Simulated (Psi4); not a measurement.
# AlClF2 (SMILES [F][Al]([F])[Cl]) at PBE/def2-TZVPPD (density fitting, sweep point 5)

Aim: the vertical singlet–triplet gap of AlClF2 at PBE/def2-TZVPPD (density fitting, sweep point 5), from 2 runs. 

The calculation is run with Psi4 1.11.

### 1 The system as given

AlClF2: 4 atoms, total charge 0, spin state singlet. As SMILES, `[F][Al]([F])[Cl]`. The shape is that of a PBE0-D4/def2-TZVP optimisation.

Bond lengths: F1–Al2 1.631 Å, Al2–F3 1.631 Å, Al2–Cl4 2.061 Å. Angles: F1–Al2–F3 119.0°, F1–Al2–Cl4 120.5°, F3–Al2–Cl4 120.5°.

### 2 The energy at PBE/def2-TZVPPD (density fitting, sweep point 5)

Input file alclf2.inp:

```
memory 1600 mb

molecule {
  0 1
  F      0.997200     0.721760     1.149640
  Al     0.069280    -0.050750     0.053570
  F      0.273490    -1.653820    -0.164660
  Cl    -1.339980     0.982810    -1.038560
  symmetry c1
}

set {
  puream true
  scf_type df
  dft_radial_points 99
  dft_spherical_points 590
}

energy('pbe/def2-TZVPPD')
```

Command:

```sh
$ psi4 alclf2.inp alclf2.out -n 1
```

alclf2.out:

```text
Psi4 1.11 release

   => Loading Basis Set <=

    Name: DEF2-TZVPPD
    Role: ORBITAL
    Keyword: BASIS

         ---------------------------------------------------------
                                   SCF
                              RKS Reference
                        1 Threads,   1525 MiB Core
         ---------------------------------------------------------

  ==> Geometry <==

    Molecular point group: c1
    Full point group: C1

    Geometry (in Angstrom), charge = 0, multiplicity = 1:

       Center              X                  Y                   Z               Mass
    ------------   -----------------  -----------------  -----------------  -----------------
         F            1.205782149638     0.568771484575     1.311313402289    18.998403162730
         AL           0.277862149638    -0.203738515425     0.215243402289    26.981538530000
         F            0.482072149638    -1.806808515425    -0.002986597711    18.998403162730
         CL          -1.131397850362     0.829821484575    -0.876886597711    34.968852682000

  Running in c1 symmetry.

  Rotational constants: A =      0.22479  B =      0.10665  C =      0.07233 [cm^-1]
  Rotational constants: A =   6739.13738  B =   3197.27970  C =   2168.47854 [MHz]
  Nuclear repulsion =  198.347935170660406

  Charge       = 0
  Multiplicity = 1
  Electrons    = 48
  Nalpha       = 24
  Nbeta        = 24

  ==> Algorithm <==

  SCF Algorithm Type is DF.
  DIIS enabled.
  MOM disabled.
  Fractional occupation disabled.
  Guess Type is SAD.
  Energy threshold   = 1.00e-06
  Density threshold  = 1.00e-06
  Integral threshold = 1.00e-12

  ==> Primary Basis <==

  Basis Set: DEF2-TZVPPD
    Blend: DEF2-TZVPPD
    Number of shells: 61
    Number of basis functions: 179
    Number of Cartesian functions: 205
    Spherical Harmonics?: true
    Max angular momentum: 3

  ==> DFT Potential <==

   => LibXC <=

    Version 7.1.2

   => Composite Functional: PBE <=

    PBE GGA Exchange-Correlation Functional

    Deriv               =              1
    GGA                 =           TRUE
    Meta                =          FALSE

    Exchange Hybrid     =          FALSE
    MP2 Hybrid          =          FALSE

   => Exchange Functionals <=

    1.0000     XC_GGA_X_PBE

   => Correlation Functionals <=

    1.0000     XC_GGA_C_PBE

   => LibXC Density Thresholds  <==

    XC_GGA_C_PBE:  1.00E-12
    XC_GGA_X_PBE:  1.00E-15

   => Molecular Quadrature <=

    Radial Scheme          =       TREUTLER
    Pruning Scheme         =           NONE
    Nuclear Scheme         =       TREUTLER

    Blocking Scheme        =         OCTREE
    BS radius alpha        =              1
    Pruning alpha          =              1
    Radial Points          =             99
    Spherical Points       =            590
    Total Points           =         226691
    Total Blocks           =           1729
    Max Points             =            256
    Max Functions          =            169
    Weights Tolerance      =       1.00E-15

   => Loading Basis Set <=

    Name: (DEF2-TZVPPD AUX)
    Role: JKFIT
    Keyword: DF_BASIS_SCF

  ==> Integral Setup <==

  DFHelper Memory: AOs need 0.101 GiB; user supplied 0.275 GiB.
  SCF_SUBTYPE=INCORE selected. In-core MEM_DF algorithm will be used.
  Using in-core AOs.

  ==> MemDFJK: Density-Fitted J/K Matrices <==

    J tasked:                   Yes
    K tasked:                    No
    wK tasked:                   No
    Memory [MiB]:               282
    Algorithm:                 Core
    Schwarz Cutoff:           1E-12
    Mask sparsity (%):       4.5754
    Fitting Condition:        1E-10

   => Auxiliary Basis Set <=

  Basis Set: (DEF2-TZVPPD AUX)
    Blend: DEF2-UNIVERSAL-JKFIT
    Number of shells: 126
    Number of basis functions: 410
    Number of Cartesian functions: 496
    Spherical Harmonics?: true
    Max angular momentum: 4

  Cached 100.0% of DFT collocation blocks in 0.842 [GiB].

  Minimum eigenvalue in the overlap matrix is 5.1871685518E-04.
  Reciprocal condition number of the overlap matrix is 7.5216423033E-05.
    Using symmetric orthogonalization.

  ==> Pre-Iterations <==

  SCF Guess: Superposition of Atomic Densities via on-the-fly atomic UHF (no occupation information).

   -------------------------
    Irrep   Nso     Nmo
   -------------------------
     A        179     179
   -------------------------
    Total     179     179
   -------------------------

  ==> Iterations <==

                           Total Energy        Delta E     RMS |[F,P]|

   @DF-RKS iter SAD:  -901.60149414580246   -9.01601e+02   0.00000e+00
   @DF-RKS iter   1:  -901.93408906775846   -3.32595e-01   4.67100e-03 DIIS/ADIIS
   @DF-RKS iter   2:  -901.16749481038369    7.66594e-01   9.79662e-03 DIIS/ADIIS
   @DF-RKS iter   3:  -902.12323955148429   -9.55745e-01   1.28894e-03 DIIS/ADIIS
   @DF-RKS iter   4:  -902.14105399396476   -1.78144e-02   2.73856e-04 DIIS/ADIIS
   @DF-RKS iter   5:  -902.14190513649635   -8.51143e-04   1.01767e-04 DIIS/ADIIS
   @DF-RKS iter   6:  -902.14201243719901   -1.07301e-04   3.52234e-05 DIIS
   @DF-RKS iter   7:  -902.14202929301348   -1.68558e-05   1.00058e-05 DIIS
   @DF-RKS iter   8:  -902.14203037686639   -1.08385e-06   4.93868e-07 DIIS
   @DF-RKS iter   9:  -902.14203038009134   -3.22495e-09   8.27140e-08 DIIS
  Energy and wave function converged.

  ==> Post-Iterations <==

   Electrons on quadrature grid:
      Ntotal   =   48.0000013361 ; deviation = 1.336e-06

    Orbital Energies [Eh]
    ---------------------

    Doubly Occupied:

       1A   -100.675331     2A    -55.438600     3A    -24.250940
       4A    -24.250935     5A     -9.190891     6A     -7.010251
       7A     -7.006243     8A     -7.005356     9A     -3.997479
      10A     -2.604367    11A     -2.597559    12A     -2.596998
      13A     -1.077987    14A     -1.069790    15A     -0.766543
      16A     -0.448353    17A     -0.410167    18A     -0.394696
      19A     -0.387299    20A     -0.373035    21A     -0.365949
      22A     -0.365035    23A     -0.321721    24A     -0.313367

    Virtual:

      25A     -0.089217    26A     -0.049136    27A      0.013648
      28A      0.019389    29A      0.030466    30A      0.038928
      31A      0.050591    32A      0.053253    33A      0.059662
      34A      0.065236    35A      0.077250    36A      0.086996
      37A      0.108708    38A      0.130803    39A      0.146944
      40A      0.148218    41A      0.151154    42A      0.153221
      43A      0.184015    44A      0.185625    45A      0.194818
      46A      0.197267    47A      0.203734    48A      0.209242
      49A      0.231669    50A      0.238895    51A      0.268728
      52A      0.275119    53A      0.278441    54A      0.278577
      55A      0.299191    56A      0.334739    57A      0.361593
      58A      0.371643    59A      0.434839    60A      0.444732
      61A      0.466920    62A      0.501565    63A      0.517107
      64A      0.520244    65A      0.525582    66A      0.543587
      67A      0.545308    68A      0.575486    69A      0.579936
      70A      0.596339    71A      0.610760    72A      0.612758
      73A      0.620741    74A      0.621986    75A      0.657543
      76A      0.669205    77A      0.714117    78A      0.724923
      79A      0.753149    80A      0.756830    81A      0.763173
      82A      0.806621    83A      0.844863    84A      0.845202
      85A      0.848278    86A      0.963400    87A      0.965777
      88A      0.982420    89A      1.026407    90A      1.030940
      91A      1.051397    92A      1.056371    93A      1.088218
      94A      1.103999    95A      1.145975    96A      1.223758
      97A      1.241191    98A      1.289111    99A      1.433526
     100A      1.826559   101A      1.828180   102A      1.852100
     103A      1.892348   104A      1.894458   105A      1.923925
     106A      1.980914   107A      1.984884   108A      2.044499
     109A      2.073534   110A      2.130417   111A      2.173177
     112A      2.181179   113A      2.186351   114A      2.234409
     115A      2.255519   116A      2.269138   117A      2.272342
     118A      2.306236   119A      2.317678   120A      2.318504
     121A      2.341041   122A      2.344280   123A      2.375292
     124A      2.557067   125A      2.698855   126A      2.802778
     127A      2.835901   128A      3.160568   129A      3.161837
     130A      3.188110   131A      3.288340   132A      3.335610
     133A      3.450722   134A      3.459549   135A      3.559616
     136A      3.620602   137A      3.873618   138A      3.877731
     139A      4.115313   140A      4.175615   141A      6.713562
     142A      6.718978   143A      6.724489   144A      6.725642
     145A      6.726180   146A      6.739831   147A      6.759278
     148A      6.766836   149A      6.787873   150A      6.790739
     151A      6.792210   152A      6.828747   153A      6.858690
     154A      6.860446   155A      7.970153   156A      7.972140
     157A      8.017695   158A      8.050497   159A      8.067583
     160A      8.176518   161A      8.298653   162A      8.302340
     163A      8.314516   164A      8.341171   165A      8.363849
     166A      8.421278   167A      8.422177   168A      8.582969
     169A      8.662711   170A      8.938497   171A      9.093025
     172A      9.546017   173A      9.667983   174A     10.593144
     175A     10.704921   176A     11.024753   177A     24.988634
     178A     56.645053   179A     56.716354

    Final Occupation by Irrep:
              A
    DOCC [    24 ]
    NA   [    24 ]
    NB   [    24 ]

  @DF-RKS Final Energy:  -902.14203038009134

   => Energetics <=

    Nuclear Repulsion Energy =            198.3479351706604064
    One-Electron Energy =               -1647.2718445335572142
    Two-Electron Energy =                 614.2581743006080615
    DFT Exchange-Correlation Energy =     -67.4762953178024674
    Empirical Dispersion Energy =           0.0000000000000000
    VV10 Nonlocal Energy =                  0.0000000000000000
    Total Energy =                       -902.1420303800913416

Computation Completed

Properties will be evaluated at   0.000000,   0.000000,   0.000000 [a0]

Properties computed using the SCF density matrix

 Multipole Moments:

 ------------------------------------------------------------------------------------
     Multipole            Electronic (a.u.)      Nuclear  (a.u.)        Total (a.u.)
 ------------------------------------------------------------------------------------

 L = 1.  Multiply by 2.5417464519 to convert [e a0] to [Debye]
 Dipole X            :          0.6828896           -0.8142203           -0.1313307
 Dipole Y            :         -0.5006779            0.5972125            0.0965347
 Dipole Z            :          0.5289174           -0.6311056           -0.1021882
 Magnitude           :                                                    0.1923775

 ------------------------------------------------------------------------------------

	total time  =         15 seconds =       0.25 minutes

    Psi4 run time: 0:00:15.36
```

Run time: 18 s. Hardware: 1 thread of Intel Xeon Platinum 8259CL at 2.50GHz (Skylake/Cascade Lake), shared host; peak memory 1.2 GiB.

(Part 1 of 2 ends here.)
